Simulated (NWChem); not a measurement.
# C4H6F8O3Ru (SMILES [OH2]->[Ru]12(<-[OH2])(<-[OH2])(<-[C](F)(F)=[C]->1(F)F)<-[C](F)(F)=[C]->2(F)F) at mPW1K/6-31G(d)/LANL2DZ (density fitting with ahlrichs coulomb fitting, core potential, Cartesian functions, thermostat rescale)

Aim: molecular dynamics of C4H6F8O3Ru. 

The calculation is run with NWChem 7.3.0.

## Step 1: The structure to begin with

The species is C4H6F8O3Ru (22 atoms), typed as a singlet with charge 0. As SMILES, `[OH2]->[Ru]12(<-[OH2])(<-[OH2])(<-[C](F)(F)=[C]->1(F)F)<-[C](F)(F)=[C]->2(F)F`. The shape comes from GFN2-xTB, which is rough for such elements, and wasn't checked as a minimum. The run starts from this shape.

Some bond lengths: Ru1–O2 2.260 Å, Ru1–O5 2.215 Å, Ru1–O8 2.401 Å, Ru1–C11 2.003 Å, C11–F12 1.362 Å, C11–F13 1.342 Å, Ru1–C14 1.989 Å, C11–C14 1.436 Å, C14–F15 1.372 Å, C14–F16 1.368 Å, Ru1–C17 2.003 Å, C17–F18 1.342 Å, C17–F19 1.362 Å, Ru1–C20 1.989 Å, C17–C20 1.436 Å, C20–F21 1.368 Å. Some angles: O2–Ru1–O5 178.0°, O2–Ru1–O8 89.0°, O2–Ru1–C11 90.3°, O2–Ru1–C14 90.3°, O2–Ru1–C17 90.3°, O2–Ru1–C20 90.3°, O5–Ru1–O8 89.0°, O5–Ru1–C11 91.1°, O5–Ru1–C14 89.7°, O5–Ru1–C17 91.1°.

## Step 2: A short trajectory at mPW1K/6-31G(d)/LANL2DZ (density fitting with ahlrichs coulomb fitting, core potential, Cartesian functions, thermostat rescale)

File input.nw:

```
start input
title "C4H6F8O3Ru"
memory stack 1160 mb heap 290 mb global 1450 mb

geometry units angstroms noautosym nocenter noautoz
  Ru      -0.007920       0.080350      -0.032230
  O        0.198890      -1.951800      -0.998540
  H       -0.523020      -2.542400      -0.734650
  H        1.024970      -2.384980      -0.735290
  O       -0.212350       2.104720       0.843930
  H       -1.048450       2.535600       0.616220
  H        0.514720       2.696850       0.604590
  O       -0.087470       1.066280      -2.219920
  H       -0.822080       0.639160      -2.674640
  H        0.723310       0.791710      -2.662790
  C        1.521320      -0.336040       1.192180
  F        1.784850      -1.661230       1.363620
  F        1.618360       0.301870       2.368950
  C        1.969930       0.286690      -0.021380
  F        2.729500      -0.465070      -0.882310
  F        2.519860       1.537070       0.057320
  C       -1.443160      -0.627870       1.171550
  F       -1.678420      -0.022360       2.346170
  F       -1.446650      -1.979110       1.341260
  C       -1.988160      -0.102050      -0.048540
  F       -2.771590       1.017690       0.023020
  F       -2.576440      -0.985070      -0.918530
end

basis cartesian
  * library 6-31G* except Ru
  Ru library "lanl2dz ecp"
end

ecp
  Ru library "lanl2dz ecp"
end

basis "cd basis" spherical
  * library "ahlrichs coulomb fitting"
end

dft
  xc mpw1k
  grid coarse
  maxiter 100
  mulliken
  print low
end

qmd
  nstep_nucl 10
  dt_nucl 20
  targ_temp 1000
  thermostat rescale
  rand_seed 421
  print_xyz 1
end

task dft qmd
```

Command:

```
$ nwchem input.nw > input.out
```

Log:

```text
Northwest Computational Chemistry Package (NWChem) 7.3.0
             --------------------------------------------------------

           Job information
           ---------------

    nwchem branch   = 7.3.0
    use scalapack   = T
    input           = input.nw
    prefix          = input.
    data base       = ./input.db
    status          = startup
    nproc           =        1

           Memory information
           ------------------

    heap     =     38010874 doubles =      290.0 Mbytes
    stack    =    152043519 doubles =     1160.0 Mbytes
    global   =    190054400 doubles =     1450.0 Mbytes (distinct from heap & stack)
    total    =    380108793 doubles =     2900.0 Mbytes
    verify   = yes
    hardfail = no

           Directory information
           ---------------------

  0 permanent = .
  0 scratch   = .

                                NWChem Input Module
                                -------------------

                                    C4H6F8O3Ru
                                    ----------

 Scaling coordinates for geometry "geometry" by  1.889725989
 (inverse scale =  0.529177249)

                             Geometry "geometry" -> ""
                             -------------------------

 Output coordinates in angstroms (scale by  1.889725989 to convert to a.u.)

  No.       Tag          Charge          X              Y              Z
 ---- ---------------- ---------- -------------- -------------- --------------
    1 Ru                  44.0000    -0.00792000     0.08035000    -0.03223000
    2 O                    8.0000     0.19889000    -1.95180000    -0.99854000
    3 H                    1.0000    -0.52302000    -2.54240000    -0.73465000
[... 18 lines of this table left out ...]
   22 F                    9.0000    -2.57644000    -0.98507000    -0.91853000

      Atomic Mass
      -----------

[... 95 lines left out ...]
 input line that generated warning:
[... 108 lines left out ...]
    Exchange-Corr. energy =     -143.283731012113
[... 79 lines left out ...]
           Coulomb energy =     2331.135646850738
[... 87 lines left out ...]
         Total DFT energy =    -1273.824000837477
[... 52 lines left out ...]
  Dipole (a.u.)     :        2   3.501114E-02   4.407422E-01  -2.051822E+00
[... 38 lines left out ...]
    Exchange-Corr. energy =     -143.242679189884
[... 86 lines left out ...]
      One electron energy =    -5132.835027938140
[... 78 lines left out ...]
   convergence    iter        energy       DeltaE   RMS-Dens  Diis-err    time
[... 12 lines left out ...]
 Nuclear repulsion energy =     1670.728971916598
[... 86 lines left out ...]
           Coulomb energy =     2332.912049038529
[... 87 lines left out ...]
         Total DFT energy =    -1273.805450565855
[... 52 lines left out ...]
  Dipole (a.u.)     :        7   2.166555E-01   4.899172E-01  -2.160056E+00
[... 39 lines left out ...]
    Exchange-Corr. energy =     -143.253997019787
[... 87 lines left out ...]
      One electron energy =    -5138.495234435623
[... 78 lines left out ...]
   convergence    iter        energy       DeltaE   RMS-Dens  Diis-err    time
[... 8 lines left out ...]
         Total DFT energy =    -1273.804111549465
      One electron energy =    -5139.952573584636
           Coulomb energy =     2335.413198747580
    Exchange-Corr. energy =     -143.289699192678
 Nuclear repulsion energy =     1674.024962480269

 Numeric. integr. density =      142.000454576388

     Total iterative time =     64.8s

     ---------------------------------------------
      Total Density - Mulliken Population Analysis
     ---------------------------------------------

    Atom       Charge   Shell Charges
 -----------   ------   -------------------------------------------------------
    1 Ru  16    15.58   2.14  0.19  0.08  6.01  0.15  0.12  5.62  1.27
    2 O    8     8.81   1.99  0.89  2.92  0.96  1.98  0.06
    3 H    1     0.50   0.43  0.08
[... 18 lines of this table left out ...]
   22 F    9     9.34   1.99  0.96  3.28  0.95  2.08  0.08

     -------------------------------------------
      Total Density - Lowdin Population Analysis
     -------------------------------------------

    Atom       Charge   Shell Charges
 -----------   ------   -------------------------------------------------------
    1 Ru  16    16.02   0.78  0.60  0.13  5.87  0.63  0.21  6.08  1.72
    2 O    8     8.53   1.98  0.71  2.78  0.45  2.07  0.55
    3 H    1     0.60   0.40  0.20
[... 18 lines of this table left out ...]
   22 F    9     9.22   1.98  0.86  3.17  0.52  2.18  0.51
  int_init: cando_txs set to always be  F
  intd_init: cando_txs set to always be  F

                         DFT ENERGY GRADIENTS

    atom               coordinates                        gradient
                 x          y          z           x          y          z
   1 Ru      0.050876   0.148469  -0.060527    0.030062  -0.019696   0.036928
   2 O       0.248937  -3.735109  -1.902491    0.000852  -0.002960  -0.016808
   3 H      -0.932187  -4.637857  -0.762144   -0.020581  -0.007423   0.013200
[... 18 lines of this table left out ...]
  22 F      -4.884302  -1.919597  -1.728694   -0.019003  -0.024370  -0.025423

            QMD Run Information
            -------------------
  Kin. energy (a.u.):       10            0.095004
  Pot. energy (a.u.):       10        -1273.804112
  Tot. energy (a.u.):       10        -1273.709107
  Target temp. (K)  :       10             1000.00
  Current temp. (K) :       10             1000.00
  Dipole (a.u.)     :       10   3.158005E-01   4.742934E-01  -2.160756E+00

 Task  times  cpu:     1408.2s     wall:     1408.2s
 Total times  cpu:     1408.3s     wall:     1408.3s
```

Wall time 23 min (1 thread of Intel Xeon 6975P-C (Granite Rapids), shared host); peak memory 0.29 GiB.

Step by step:

```tsv
step	potential energy change (eV)	largest force (eV/Å)	temperature (K)
1	0.0000	2.0801	1000
2	0.1540	2.5942	1000
3	0.3392	3.2153	1000
4	0.5078	3.9406	1000
5	0.6231	4.7009	1000
6	0.6648	5.3935	1000
7	0.6587	5.9779	1000
8	0.6390	6.4236	1000
9	0.6360	6.7114	1000
10	0.6952	6.8273	1000
```

## Step 3: What came out

At mPW1K/6-31G*/LANL2DZ (density fitting with ahlrichs coulomb fitting, core potential, Cartesian functions, thermostat rescale):

| quantity | value |
| --- | --- |
| potential energy of the last frame | -1273.80411 Eh |
